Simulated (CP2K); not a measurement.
# CH6Ge (methyl germane): HF/STO-3G

Aim: the vertical singlet–triplet gap of CH6Ge (methyl germane) at HF/STO-3G, from 2 runs. 

The calculation is run with CP2K 2026.2.

2 further runs of the same task are left out: 2 that didn't finish.

## (1) The structure to begin with

CH6Ge has 8 atoms, charge 0, and is taken as a singlet. As SMILES, `[CH3][GeH3]`. The shape is that of a PBE0-D4/def2-TZVP optimisation.

Bond lengths: C1–Ge2 1.953 Å, C1–H3 1.090 Å, C1–H4 1.090 Å, C1–H5 1.091 Å, Ge2–H6 1.539 Å, Ge2–H7 1.539 Å, Ge2–H8 1.539 Å. Some angles: C1–Ge2–H6 110.4°, C1–Ge2–H7 110.4°, C1–Ge2–H8 110.4°, Ge2–C1–H3 110.3°, Ge2–C1–H4 110.3°, Ge2–C1–H5 110.3°, H6–Ge2–H7 108.5°, H6–Ge2–H8 108.5°, H7–Ge2–H8 108.5°, H3–C1–H4 108.6°.

## (2) A single-point energy at HF/STO-3G

job.inp reads:

```
&GLOBAL
   PROJECT job
   RUN_TYPE ENERGY
   PRINT_LEVEL MEDIUM
&END GLOBAL

&FORCE_EVAL
   METHOD QUICKSTEP
   &DFT
      BASIS_SET_FILE_NAME ./sto_3g.basis
      POTENTIAL_FILE_NAME POTENTIAL
      # Quickstep
      &QS
         METHOD GAPW
         EPS_DEFAULT 1.0E-10
      &END QS
      # real-space grids
      &MGRID
         CUTOFF 280
         REL_CUTOFF 50
         NGRIDS 4
      &END MGRID
      # isolated system
      &POISSON
         PERIODIC NONE
         POISSON_SOLVER MULTIPOLE
      &END POISSON
      &SCF
         SCF_GUESS ATOMIC
         EPS_SCF 1.0E-07
         MAX_SCF 100
         ADDED_MOS 10
         &DIAGONALIZATION
            ALGORITHM STANDARD
         &END DIAGONALIZATION
         &MIXING
            METHOD DIRECT_P_MIXING
            ALPHA 0.4
         &END MIXING
      &END SCF
      &XC
         &XC_FUNCTIONAL NONE
         &END XC_FUNCTIONAL
         &HF
            FRACTION 1
            &SCREENING
               EPS_SCHWARZ 1.0E-10
            &END SCREENING
            &MEMORY
               MAX_MEMORY 1050
            &END MEMORY
         &END HF
      &END XC
      &PRINT
         &MOMENTS
            PERIODIC F
            REFERENCE COM
            MAX_MOMENT 1
         &END MOMENTS
         &MO ON
            ENERGIES T
            OCCUPATION_NUMBERS T
            NDIGITS 6
            &EACH
               QS_SCF 0
            &END EACH
            ADD_LAST NUMERIC
         &END MO
         &LOWDIN ON
         &END LOWDIN
         &HIRSHFELD OFF
         &END HIRSHFELD
      &END PRINT
   &END DFT
   &SUBSYS
      &CELL
         ABC 10.2 9.5 10.4
         PERIODIC NONE
      &END CELL
      &COORD
         C      4.575600     5.114800     4.156550
         Ge     5.183400     4.742600     5.974650
         H      3.506400     5.328700     4.151450
         H      5.105300     5.976700     3.749550
         H      4.761900     4.255100     3.511950
         H      4.917200     5.952700     6.888050
         H      6.693600     4.444900     5.985650
         H      4.440800     3.523300     6.550050
      &END COORD
      &KIND C
         BASIS_SET STO-3G
         POTENTIAL ALL
         LEBEDEV_GRID 194
         RADIAL_GRID 100
      &END KIND
      &KIND Ge
         BASIS_SET STO-3G
         POTENTIAL ALL
         LEBEDEV_GRID 194
         RADIAL_GRID 100
      &END KIND
      &KIND H
         BASIS_SET STO-3G
         POTENTIAL ALL
         LEBEDEV_GRID 194
         RADIAL_GRID 100
      &END KIND
   &END SUBSYS
&END FORCE_EVAL
```

On the command line:

```sh
OMP_NUM_THREADS=1 cp2k.psmp -i job.inp -o job.out
```

The program printed:

```text
CP2K| version string:                                       CP2K version 2026.2
[...]
 GLOBAL| Method name                                                        CP2K
[...]
 GLOBAL| Run type                                                         ENERGY
[...]
 *** WARNING in qs_environment.F:2210 :: More added MOs requested than     ***
 *** available. The full set of unoccupied MOs will be used. Use           ***
 *** 'ADDED_MOS -1' to always use all available MOs and to get rid of this ***
[...]
 DFT| Spin restricted Kohn-Sham (RKS) calculation                            RKS
 DFT| Multiplicity                                                             1
[...]
 DFT| Charge                                                                   0
[...]
 QS| Method:                                                                GAPW
[...]
 QS| Density cutoff [a.u.]:                                                140.0
[...]
 QS| Relative density cutoff [a.u.]:                                        25.0
[...]
                             - Atoms:                                          8
[...]
                             - Spherical basis functions:                     29
[...]
 Number of electrons:                                                         44
[...]
     1 P_Mix/Diag. 0.40E+00    0.8     1.11096713     -2091.6562577553 -2.09E+03
[...]
    15 DIIS/Diag.  0.16E-07    0.2     6.3182E-09     -2092.6716459452  9.09E-13
  *** SCF run converged in    15 steps ***
[...]
  Overlap energy of the core charge distribution:               0.00001756866362
  Self energy of the core charge distribution:               -572.51089921754760
  Core Hamiltonian energy:                                  -1679.99650638909134
  Hartree energy:                                             117.63167896939974
  Exchange-correlation energy:                                  0.00000000000000
  Hartree-Fock Exchange energy:                               -86.03058804041889
[...]
                     Mulliken Population Analysis
 #  Atom  Element  Kind  Atomic population                           Net charge
       1     C        1          6.337337                             -0.337337
       2     Ge       2         31.422419                              0.577581
       3     H        3          0.946368                              0.053632
       4     H        3          0.946301                              0.053699
       5     H        3          0.946331                              0.053669
       6     H        3          1.133784                             -0.133784
       7     H        3          1.133661                             -0.133661
       8     H        3          1.133799                             -0.133799
 # Total charge                             44.000000                 -0.000000
[...]
  Dipole moment [Debye]
    X= -0.3474325E-01 Y=  0.2187163E-01 Z= -0.1085138E+00  Total=      0.1160203
 ENERGY| Total FORCE_EVAL ( QS ) energy [hartree]          -2092.671645945155888
[...]
```

Wall time 4.2 s (1 thread of Arm Neoverse V2, shared host); peak memory 0.52 GiB.

## (3) The triplet

run.inp reads:

```
&GLOBAL
   PROJECT run
   RUN_TYPE ENERGY
   PRINT_LEVEL MEDIUM
&END GLOBAL
&FORCE_EVAL
   METHOD QS
   &DFT
      BASIS_SET_FILE_NAME ./sto_3g.basis
      POTENTIAL_FILE_NAME POTENTIAL
      MULTIPLICITY 3
      UKS T
      &QS
         METHOD GAPW
         EPS_DEFAULT 1.0E-10
      &END QS
      &MGRID
         CUTOFF 280
         REL_CUTOFF 50
         NGRIDS 4
      &END MGRID
      # cluster boundary conditions
      &POISSON
         PERIODIC NONE
         POISSON_SOLVER MULTIPOLE
      &END POISSON
      # SCF settings
      &SCF
         SCF_GUESS ATOMIC
         EPS_SCF 1.0E-06
         MAX_SCF 50
         &OT
            MINIMIZER DIIS
            PRECONDITIONER FULL_ALL
         &END OT
         &OUTER_SCF
            EPS_SCF 1.0E-06
            MAX_SCF 5
         &END OUTER_SCF
      &END SCF
      &XC
         &XC_FUNCTIONAL NONE
         &END XC_FUNCTIONAL
         &HF
            FRACTION 1
            &SCREENING
               EPS_SCHWARZ 1.0E-10
            &END SCREENING
            &MEMORY
               MAX_MEMORY 1050
            &END MEMORY
         &END HF
      &END XC
      &PRINT
         &MOMENTS
            PERIODIC F
            REFERENCE COM
            MAX_MOMENT 1
         &END MOMENTS
         &MO_CUBES
            NLUMO 3
            NHOMO -1
            WRITE_CUBE F
         &END MO_CUBES
         &LOWDIN ON
         &END LOWDIN
         &HIRSHFELD OFF
         &END HIRSHFELD
      &END PRINT
   &END DFT
   # atoms, cell and kinds
   &SUBSYS
      &CELL
         ABC 10.2 9.5 10.4
         PERIODIC NONE
      &END CELL
      &COORD
         C      4.575600     5.114800     4.156550
         Ge     5.183400     4.742600     5.974650
         H      3.506400     5.328700     4.151450
         H      5.105300     5.976700     3.749550
         H      4.761900     4.255100     3.511950
         H      4.917200     5.952700     6.888050
         H      6.693600     4.444900     5.985650
         H      4.440800     3.523300     6.550050
      &END COORD
      &KIND C
         BASIS_SET STO-3G
         POTENTIAL ALL
         LEBEDEV_GRID 194
         RADIAL_GRID 100
      &END KIND
      &KIND Ge
         BASIS_SET STO-3G
         POTENTIAL ALL
         LEBEDEV_GRID 194
         RADIAL_GRID 100
      &END KIND
      &KIND H
         BASIS_SET STO-3G
         POTENTIAL ALL
         LEBEDEV_GRID 194
         RADIAL_GRID 100
      &END KIND
   &END SUBSYS
&END FORCE_EVAL
```

On the command line:

```sh
OMP_NUM_THREADS=1 cp2k.psmp run.inp > run.out
```

The program printed:

```text
CP2K| version string:                                       CP2K version 2026.2
[...]
 GLOBAL| Method name                                                        CP2K
[...]
 GLOBAL| Run type                                                         ENERGY
[...]
 DFT| Spin unrestricted (spin-polarized) Kohn-Sham calculation               UKS
 DFT| Multiplicity                                                             3
[...]
 DFT| Charge                                                                   0
[...]
 QS| Method:                                                                GAPW
[...]
 QS| Density cutoff [a.u.]:                                                140.0
[...]
 QS| Relative density cutoff [a.u.]:                                        25.0
[...]
                             - Atoms:                                          8
[...]
                             - Spherical basis functions:                     29
[...]
 Number of electrons:                                                         23
[...]
     1 OT DIIS     0.15E+00    0.9     0.52367670     -2009.6083945191 -2.01E+03
[...]
    20 OT DIIS     0.15E+00    0.3     0.00000062     -2092.2305256422 -2.18E-09
  *** SCF run converged in    20 steps ***
[...]
  Overlap energy of the core charge distribution:               0.00001756866362
  Self energy of the core charge distribution:               -572.51089921754760
  Core Hamiltonian energy:                                  -1679.43039829764984
  Hartree energy:                                             117.53892664717239
  Exchange-correlation energy:                                  0.00000000000000
  Hartree-Fock Exchange energy:                               -86.12160630219572
[...]
                     Mulliken Population Analysis
 #  Atom  Element  Kind  Atomic population (alpha,beta) Net charge  Spin moment
       1     C        1         3.149485     3.169500    -0.318985    -0.020015
       2     Ge       2        16.305784    15.263586     0.430630     1.042197
       3     H        3         0.475928     0.474033     0.050039     0.001895
       4     H        3         0.491324     0.459404     0.049272     0.031920
       5     H        3         0.475972     0.473997     0.050030     0.001975
       6     H        3         0.551682     0.566980    -0.118661    -0.015298
       7     H        3         0.551577     0.566940    -0.118516    -0.015363
       8     H        3         0.998249     0.025560    -0.023808     0.972689
 # Total charge and spin       23.000000    21.000000     0.000000     2.000000
[...]
  Dipole moment [Debye]
    X= -0.1570270E+00 Y= -0.3148404E+00 Z=  0.2121786E+00  Total=      0.4108549
[...]
 HOMO - LUMO gap [eV] :   11.575490
 ENERGY| Total FORCE_EVAL ( QS ) energy [hartree]          -2092.230525642162775
[...]
```

It took 23 s on 1 thread of Arm Neoverse V2, shared host; peak memory 0.54 GiB.

## (4) Results

At HF/STO-3G:

| quantity | value |
| --- | --- |
| singlet: total energy | -2092.67165 Eh |
| singlet: dipole moment | 0.12 D |
| singlet: HOMO energy | -10.35 eV |
| singlet: LUMO energy | 13.39 eV |
| singlet: HOMO–LUMO gap | 23.74 eV |
| triplet: total energy | -2092.23053 Eh |
| triplet: dipole moment | 0.41 D |
| triplet: ⟨S²⟩ | 2.004 |
| vertical energy of the triplet above the singlet | 12.003 eV |

In words: At this shape the triplet lies 12.00 eV (1158 kJ/mol) above the singlet. In a minimal basis such a difference can be off by several eV, whatever the method.
